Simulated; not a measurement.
# TlV3: a trial structure relaxed, part 2 of 2

Aim: relax TlV3 from this start, Ni3Sn (D0_19) type (P6_3/mmc, No. 194), and see where it ends.

DFT PBE, scalar-relativistic, plane waves, PAW. Earlier steps stand in the parts before.

## (4) Rough relaxation on the coarse mesh

Input file input.yaml:

```yaml
crystal:
  lattice:
    - [5.74364366, 0.0, 0.0]
    - [-2.87182183, 4.9741413198, 0.0]
    - [0.0, 0.0, 4.4934484418]
  atoms:
    - { symbol: V, position: [0.8533344952, 0.7066689904, 0.25] }
    - { symbol: V, position: [0.1466655048, 0.8533344952, 0.75] }
    - { symbol: V, position: [0.2933310096, 0.1466655048, 0.25] }
    - { symbol: V, position: [0.1466655048, 0.2933310096, 0.75] }
    - { symbol: V, position: [0.8533344952, 0.1466655048, 0.25] }
    - { symbol: V, position: [0.7066689904, 0.8533344952, 0.75] }
    - { symbol: Tl, position: [0.3333333333, 0.6666666667, 0.25] }
    - { symbol: Tl, position: [0.6666666667, 0.3333333333, 0.75] }
basis:
  ecutwfc: 420
kpoints:
  mp_grid: { grid: [6, 6, 4] }
hamiltonian:
  xc: pbe
scf:
  occupations: { method: gaussian, width: 0.1 }
  lower_state_search: "off"
output:
  forces: true
  stress: true
  eigenvalues: true
relax:
  adjacent_minimum: "off"
  f_tol: 0.04
  max_steps: 70
  cell: { stress_tol: 0.4 }
```

Launch:

```
$ dft run input.yaml --threads 1 --pin off --max-ram 2560MiB --backend cpu --events-out ev --progress --plain --runs-dir out
```

The log of the run, shortened:

```text
Warning: RAYON_NUM_THREADS=1 ignored (pool sized by the plan → 1); use --threads N
[...]
Pseudopotentials: kind: paw
Pseudopotential: V, paw, valence charge 13, recommended cutoff 420 eV (normal), V.paw
Pseudopotential: Tl, paw, valence charge 13, recommended cutoff 420 eV (normal), Tl.paw
Functional definition: PBE
[...]
Crystal: 8 atoms, lattice volume = 128.376 Å³
Basis set: ecut = 420 eV, 2559 PW (Γ), exchange–correlation on 80×80×64 points (8 copies of the dense FFT grid, shifted against one another)
Bands: 63, of which v1, the nominal top of the filled ones, is band 52 counted from 1 (51 counted from 0)
Symmetry: 24 space group operations
Space group: P63/mmc (ITA 194), of the structure as read, at distance tolerance 5.0e-5 Å
k-points: 21 of 144
[...]
SCF iter   1: F=—  HF=-40360.336364 eV  |F-HF|=—  |Δ(HF+E_count)|=         —  Δρ=3.70e-3  dr2=1.46e-2  ethr=1.77e-3  ⟨swp⟩=5.6  Hψ=4371  notcnv=0
[...]
  cell:  # Å, volume = 128.9131 Å³
    - [5.7682755370717915, -2.923736660804282e-34, 1.8273354130026763e-35]
    - [-2.8841377685358958, 4.995473151132498, 2.2513700712891548e-35]
    - [1.4295868529281868e-35, 2.8591737058563736e-35, 4.473776344383339]
  atoms:
    - { symbol: V, position: [0.8538247424148293, 0.7076494848296588, 0.24999999999999994] }
    - { symbol: V, position: [0.14617525758517047, 0.8538247424148292, 0.7499999999999999] }
    - { symbol: V, position: [0.2923505151703411, 0.14617525758517055, 0.24999999999999994] }
    - { symbol: V, position: [0.14617525758517055, 0.2923505151703411, 0.7499999999999999] }
    - { symbol: V, position: [0.8538247424148293, 0.14617525758517055, 0.24999999999999994] }
    - { symbol: V, position: [0.7076494848296587, 0.8538247424148292, 0.7499999999999999] }
    - { symbol: Tl, position: [0.3333333333333333, 0.6666666666666666, 0.24999999999999994] }
    - { symbol: Tl, position: [0.6666666666666666, 0.3333333333333333, 0.7499999999999999] }
```

Run time: 36 s. Hardware: 1 thread of Intel Xeon Platinum 8488C (Sapphire Rapids), shared host; peak memory 0.52 GiB.

The steps of the relaxation:

| step | E - E(step 1) (eV/cell) | largest force component (eV/Å) | pressure (GPa) | volume (Å³) |
| --- | --- | --- | --- | --- |
| 1 | 0.0000 | 0.0037 | 0.04 | 128.38 |
| 2 | -0.0018 | 0.0217 | -0.30 | 128.91 |
| 3 | -0.0021 | 0.0217 | -0.30 | 128.91 |

Step 1 is the start. Step 3 repeats the geometry before it on a plane-wave basis chosen anew for that cell, so its energy need not be comparable with the rows above.

|  | before | after | change |
| --- | --- | --- | --- |
| a (Å) | 5.744 | 5.768 | +0.4 % |
| b (Å) | 5.744 | 5.768 | +0.4 % |
| c (Å) | 4.493 | 4.474 | -0.4 % |
| volume (Å³/atom) | 16.05 | 16.11 | +0.4 % |
| shortest distance (Å) | 2.527 | 2.530 | +0.1 % |
| space group (0.01 Å) | P6_3/mmc | P6_3/mmc | same |

The run keeps the 24 symmetry operations of the start, so it could not have lowered the symmetry.

## (5) The relaxation

Input file input.yaml:

```yaml
crystal:
  lattice:
    - [5.7682755371, 0.0, 0.0]
    - [-2.8841377685, 4.9954731511, 0.0]
    - [0.0, 0.0, 4.4737763444]
  atoms:
    - { symbol: V, position: [0.8538247424, 0.7076494848, 0.25] }
    - { symbol: V, position: [0.1461752576, 0.8538247424, 0.75] }
    - { symbol: V, position: [0.2923505152, 0.1461752576, 0.25] }
    - { symbol: V, position: [0.1461752576, 0.2923505152, 0.75] }
    - { symbol: V, position: [0.8538247424, 0.1461752576, 0.25] }
    - { symbol: V, position: [0.7076494848, 0.8538247424, 0.75] }
    - { symbol: Tl, position: [0.3333333333, 0.6666666667, 0.25] }
    - { symbol: Tl, position: [0.6666666667, 0.3333333333, 0.75] }
basis:
  ecutwfc: 420
kpoints:
  mp_grid: { grid: [6, 6, 8] }
hamiltonian:
  xc: pbe
scf:
  occupations: { method: gaussian, width: 0.1 }
output:
  forces: true
  stress: true
  eigenvalues: true
relax:
  adjacent_minimum: "off"
  f_tol: 0.01
  max_steps: 80
  cell: { stress_tol: 0.05 }
```

Launch:

```
$ dft run input.yaml --threads 1 --pin off --max-ram 2560MiB --backend cpu --events-out ev --progress --plain --runs-dir out
```

The log of the run, shortened:

```text
Warning: RAYON_NUM_THREADS=1 ignored (pool sized by the plan → 1); use --threads N
[...]
[... 4 set-up lines as earlier in the session ...]
[...]
Crystal: 8 atoms, lattice volume = 128.913 Å³
Basis set: ecut = 420 eV, 2547 PW (Γ), exchange–correlation on 80×80×60 points (8 copies of the dense FFT grid, shifted against one another)
Bands: 63, of which v1, the nominal top of the filled ones, is band 52 counted from 1 (51 counted from 0)
[... 1 set-up line as earlier in the session ...]
Space group: P63/mmc (ITA 194), of the structure as read, at distance tolerance 5.1e-5 Å
k-points: 35 of 288
[...]
SCF iter   1: F=—  HF=-40360.308680 eV  |F-HF|=—  |Δ(HF+E_count)|=         —  Δρ=3.73e-3  dr2=1.41e-2  ethr=1.77e-3  ⟨swp⟩=5.5  Hψ=7282  notcnv=0
[...]
--- Band table (eV; the first three rows and the last of 35) ---
[...]
--- Relaxed structure (3 steps of the walk, 3 accepted, 1 SCFs on fresh bases) ---
  F+E_penalty+E_count = -40360.30944910 eV   max|allowed force component| = 5.974e-3 eV/Å   (the final SCF, on the basis selected at the relaxed cell)
  cell:  # Å, volume = 128.7432 Å³
    - [5.764159770409838, -2.8847178612536874e-11, 0.0]
    - [-2.8820798851799374, 4.991908792661621, 0.0]
    - [0.0, 0.0, 4.474265635507502]
  atoms:
    - { symbol: V, position: [0.8539069834795918, 0.7078139669591834, 0.25] }
    - { symbol: V, position: [0.14609301652040824, 0.8539069834795916, 0.75] }
    - { symbol: V, position: [0.29218603304081653, 0.14609301652040824, 0.25] }
    - { symbol: V, position: [0.14609301652040826, 0.2921860330408165, 0.75] }
    - { symbol: V, position: [0.8539069834795917, 0.14609301652040824, 0.25] }
    - { symbol: V, position: [0.7078139669591836, 0.8539069834795917, 0.75] }
    - { symbol: Tl, position: [0.33333333333333337, 0.6666666666666666, 0.25] }
    - { symbol: Tl, position: [0.6666666666666667, 0.3333333333333333, 0.75] }
```

Run time: 64 s. Hardware: 1 thread of Intel Xeon Platinum 8488C (Sapphire Rapids), shared host; peak memory 0.58 GiB.

Relaxation path:

```csv
step,E - E(step 1) (eV/cell),largest force component (eV/Å),pressure (GPa),volume (Å³)
1,0.0000,0.0258,-0.21,128.91
2,-0.0003,0.0102,0.14,128.58
3,-0.0003,0.0060,0.01,128.74
4,-0.0002,0.0060,0.01,128.74
```

Step 1 is the start. Step 4 repeats the geometry before it on a plane-wave basis chosen anew for that cell, so its energy need not be comparable with the rows above.

|  | before | after | change |
| --- | --- | --- | --- |
| a (Å) | 5.768 | 5.764 | -0.1 % |
| b (Å) | 5.768 | 5.764 | -0.1 % |
| c (Å) | 4.474 | 4.474 | 0.0 % |
| volume (Å³/atom) | 16.11 | 16.09 | -0.1 % |
| shortest distance (Å) | 2.530 | 2.526 | -0.1 % |
| space group (0.01 Å) | P6_3/mmc | P6_3/mmc | same |

Forces and stress were held to the start's 24 operations: a distortion of lower symmetry was not tested.

## (6) Results

What follows sums up all 2 parts. Changes of volume or cell count from the first structure of part 1.

Formation energies count from the elements, computed with the same settings in runs not shown here.

```
                          quantity                                                                       value
                              cell  a = 5.764 Å, b = 5.764 Å, c = 4.474 Å, α = 90.00°, β = 90.00°, γ = 120.00°
                       space group                                                          P6_3/mmc (No. 194)
                            volume                                                               16.09 Å³/atom
                   gap on the mesh                                                                none (metal)
formation energy from the elements                                                              +0.311 eV/atom
```

In words: The space group stayed P6_3/mmc, and from the first guess the volume went from 17.19 to 16.09 Å³/atom. The formation energy of +0.31 eV/atom is positive, so the elements lie lower than this structure; another structure of the compound can lie lower. Spin-orbit coupling is left out for Tl.
